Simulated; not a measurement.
A first try at a rigid scan of one bond length of BBrH3N, SMILES NBBr, using the program's Python interface.

`run_scan.py`
```python
# -*- coding: utf-8 -*-
"""Stretching a bond of BBrH3N, the rest held rigid."""

import dft
import numpy as np


def main():
    geometry_ang = [
        ("N", [-0.4731, -0.0698, -0.7616]),
        ("B", [0.2609, 0.0801, 0.5221]),
        ("Br", [-0.264, 1.4682, 1.864]),
        ("H", [-0.8146, -0.9906, -0.8299]),
        ("H", [0.1645, 0.0813, -1.5722]),
        ("H", [1.1684, -0.6332, 0.7313]),
    ]
    bbrh3n = dft.Crystal.molecule()
    for symbol, xyz in geometry_ang:
        bbrh3n = bbrh3n.atom(symbol, xyz)

    symbols = [site.symbol for site in bbrh3n.cartesian_sites]
    start = np.array([site.position_ang for site in bbrh3n.cartesian_sites])
    axis = (start[4] - start[0]) / np.linalg.norm(start[4] - start[0])
    moving = [4]
    lengths, energies = [0.89, 0.96, 1.04, 1.15, 1.3, 1.56, 1.88, 2.29], []
    for length in lengths:
        xyz = start.copy()
        xyz[moving] += (length - np.linalg.norm(start[4] - start[0])) * axis
        point = dft.Crystal.molecule()
        for symbol, place in zip(symbols, xyz):
            point = point.atom(symbol, place.tolist())
        calculation = point.calculation().basis(gaussian="def2-SVP").functional("pbe").spin("collinear")
        rep = calculation.run(nproc=4, threads=1, pin="off").report
        energies.append(rep["free_energy_ev"])
        print(f"r = {length:6.3f} A  E = {energies[-1]:.5f} eV  <S^2> = {abs(rep['mean_field']['state']['spin_squared']):.3f}")

    print("energy above the lowest point (eV):", [round(e - min(energies), 3) for e in energies])


if __name__ == "__main__":
    main()
```

Output of `python run_scan.py`:
```text
Traceback (most recent call last):
  File "run_scan.py", line 41, in <module>
    main()
    ~~~~^^
  File "run_scan.py", line 33, in main
    rep = calculation.run(nproc=4, threads=1, pin="off").report
          ~~~~~~~~~~~~~~~^^^^^^^^^^^^^^^^^^^^^^^^^^^^^^^
TypeError: Calculation.run() got an unexpected keyword argument 'nproc'
```

Find the fault and give the corrected script.

The fault: run() has no such keyword. The correction:

```diff
--- before
+++ after
@@ -32,3 +32,3 @@
         calculation = point.calculation().basis(gaussian="def2-SVP").functional("pbe").spin("collinear")
-        rep = calculation.run(nproc=4, threads=1, pin="off").report
+        rep = calculation.run(threads=1, pin="off").report
         energies.append(rep["free_energy_ev"])
```

The mended script runs so:

```console
$ python run_scan.py
r =  0.890 A  E = -72238.11112 eV  <S^2> = 0.000
r =  0.960 A  E = -72238.54582 eV  <S^2> = 0.000
r =  1.040 A  E = -72238.65746 eV  <S^2> = 0.000
r =  1.150 A  E = -72238.42008 eV  <S^2> = 0.000
r =  1.300 A  E = -72237.75591 eV  <S^2> = 0.000
r =  1.560 A  E = -72236.41942 eV  <S^2> = 0.000
r =  1.880 A  E = -72235.10071 eV  <S^2> = 0.276
r =  2.290 A  E = -72234.55569 eV  <S^2> = 0.845
energy above the lowest point (eV): [0.546, 0.112, 0.0, 0.237, 0.902, 2.238, 3.557, 4.102]
```

Notes:
- Total energies depend on the basis set; only differences at equal settings carry meaning.
- The rest of the molecule is held rigid at a force-field or estimated start geometry, and the basis set is modest; single-reference methods fail as a bond breaks.
- The expectation value of S² is noticeably off S(S+1) in at least one run, so that state is spin-contaminated.
- It ran for 27 s on 1 thread of Arm Neoverse V2, on a shared host, peak memory 0.22 GiB.
